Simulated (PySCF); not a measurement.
# One shape, several levels: Li4F4 ((LiF)4 ring)

We compute a comparison of 3 runs (HF/pc-0, HF/pc-1, HF/aug-pc-1) of Li4F4 ((LiF)4 ring). Input form: a Python script.

Program for the calculation: PySCF 2.14.0.

**1. Starting point**

Li4F4 has 8 atoms, charge 0, and is taken as a singlet. The shape comes from GFN2-xTB, which is rough for such elements, and wasn't checked as a minimum.

Bond lengths: Li1–F2 1.662 Å, F2–Li3 1.661 Å, Li3–F4 1.661 Å, F4–Li5 1.662 Å, Li5–F6 1.662 Å, F6–Li7 1.662 Å, Li1–F8 1.662 Å, Li7–F8 1.661 Å. Angles: Li1–F2–Li3 130.9°, F2–Li1–F8 138.0°, F2–Li3–F4 140.6°, Li3–F4–Li5 130.5°, F4–Li5–F6 137.9°, Li5–F6–Li7 131.0°, F6–Li7–F8 140.6°, Li1–F8–Li7 130.4°.

**2. The polarisability at HF/pc-0 (run 1)**

input.py

```python
# (LiF)4 ring
import numpy
from pyscf import gto, scf
from pyscf.prop.polarizability import rhf

mol = gto.M(
    atom='''
Li      -1.299480      -0.014940      -1.724750
F       -0.088680       1.110880      -1.894620
Li       1.160250       1.527610      -0.881520
F        1.802450       1.127330       0.597520
Li       1.308750       0.004980       1.719860
F        0.088190      -1.109980       1.894660
Li      -1.169070      -1.517750       0.887250
F       -1.802400      -1.128120      -0.598400
''',
    max_memory=1860,
    spin=0,
    verbose=3,
    basis='pc-0',
)

myscf = scf.RHF(mol)
myscf.conv_tol = 1e-10
myscf.kernel()
if not myscf.converged:
    myscf = myscf.newton().run(myscf.mo_coeff, myscf.mo_occ)

e_tot = myscf.e_tot
print('E(%s) = %.9f' % ('HF', e_tot))
pol = rhf.Polarizability(myscf)
alpha = pol.polarizability()
print('isotropic polarizability %.4f bohr^3' % (numpy.trace(alpha) / 3))
alpha_w = pol.polarizability_with_freq(freq=0.0774)
beta = pol.hyper_polarizability()
```

On the command line:

```
$ OMP_NUM_THREADS=1 python input.py
```

What it wrote:

```text
converged SCF energy = -426.692203831681
E(HF) = -426.692203832
isotropic polarizability 9.3208 bohr^3
```

It took 7.5 s on 1 thread of Arm Neoverse V1, shared host; peak memory 0.12 GiB.

**3. The response to a field at HF/pc-1 (run 2)**

job.py

```python
import numpy
from pyscf import gto
from pyscf.prop.polarizability import rhf

mol = gto.Mole()
mol.atom = '''
Li  -1.299480  -0.014940  -1.724750
F   -0.088680   1.110880  -1.894620
Li   1.160250   1.527610  -0.881520
F    1.802450   1.127330   0.597520
Li   1.308750   0.004980   1.719860
F    0.088190  -1.109980   1.894660
Li  -1.169070  -1.517750   0.887250
F   -1.802400  -1.128120  -0.598400
'''
mol.verbose = 3
mol.max_memory = 1860
mol.basis = 'pc-1'
mol.build()

mf = mol.RHF()
mf.conv_tol = 1e-10
mf.kernel()
if not mf.converged:
    mf = mf.newton().run(mf.mo_coeff, mf.mo_occ)

etot = mf.e_tot
print(f'total energy: {etot:.8f} hartree')
pol = rhf.Polarizability(mf)
alpha = pol.polarizability()
print('isotropic polarizability %.4f bohr^3' % (numpy.trace(alpha) / 3))
alpha_w = pol.polarizability_with_freq(freq=0.0774)
beta = pol.hyper_polarizability()
```

On the command line:

```
$ OMP_NUM_THREADS=1 python job.py
```

What it wrote:

```text
converged SCF energy = -427.931661669587
total energy: -427.93166167 hartree
isotropic polarizability 16.9746 bohr^3
```

Wall time 22 s (1 thread of Arm Neoverse V1, shared host); peak memory 0.19 GiB.

**4. The polarisability at HF/aug-pc-1 (run 3)**

calc.py

```python
# (LiF)4 ring
import numpy
from pyscf import gto, scf
from pyscf.prop.polarizability import rhf

mol = gto.Mole()
mol.atom = '''
Li  -1.299480  -0.014940  -1.724750
F   -0.088680   1.110880  -1.894620
Li   1.160250   1.527610  -0.881520
F    1.802450   1.127330   0.597520
Li   1.308750   0.004980   1.719860
F    0.088190  -1.109980   1.894660
Li  -1.169070  -1.517750   0.887250
F   -1.802400  -1.128120  -0.598400
'''
mol.spin = 0
mol.verbose = 3
mol.basis = 'aug-pc-1'
mol.max_memory = 1860
mol.build()

mf = scf.RHF(mol)
mf.conv_tol = 1e-10
mf.kernel()
if not mf.converged:
    mf = mf.newton().run(mf.mo_coeff, mf.mo_occ)

e_final = mf.e_tot
print('E = %.10f Eh' % e_final)
pol = rhf.Polarizability(mf)
alpha = pol.polarizability()
print('isotropic polarizability %.4f bohr^3' % (numpy.trace(alpha) / 3))
alpha_w = pol.polarizability_with_freq(freq=0.0774)
beta = pol.hyper_polarizability()
```

On the command line:

```
$ OMP_NUM_THREADS=1 python calc.py
```

What it wrote:

```text
converged SCF energy = -427.947248313659
E = -427.9472483137 Eh
isotropic polarizability 24.9771 bohr^3
```

Run time: 2.1 min. Hardware: 1 thread of Arm Neoverse V1, shared host; peak memory 0.53 GiB.

**5. Overview of the runs**

| run | level | energy (Eh) | dipole moment (D) | HOMO energy (eV) | LUMO energy (eV) | wall time |
| --- | --- | --- | --- | --- | --- | --- |
| 1 | HF/pc-0 | -426.692204 | 0.01 | -13.11 | 4.19 | 7.5 s |
| 2 | HF/pc-1 | -427.931662 | 0.01 | -14.66 | 1.66 | 22 s |
| 3 | HF/aug-pc-1 | -427.947248 | 0.01 | -14.75 | 0.42 | 2.1 min |

**6. What came out**

| quantity | value |
| --- | --- |
| run 3: total energy | -427.94725 Eh |
| run 3: dipole moment | 0.01 D |
| run 3: HOMO energy | -14.75 eV |
| run 3: LUMO energy | 0.42 eV |
| run 3: HOMO–LUMO gap | 15.17 eV |
| run 3: mean static polarisability | 25.0 bohr³ |
| run 3: mean polarisability at ω = 0.0774 Eh | 25.3 bohr³ |

**Reading.** The HOMO–LUMO gap runs from 15.17 eV (HF/aug-pc-1) to 17.30 eV (HF/pc-0). All runs together took 2.6 min, the longest 2.1 min.
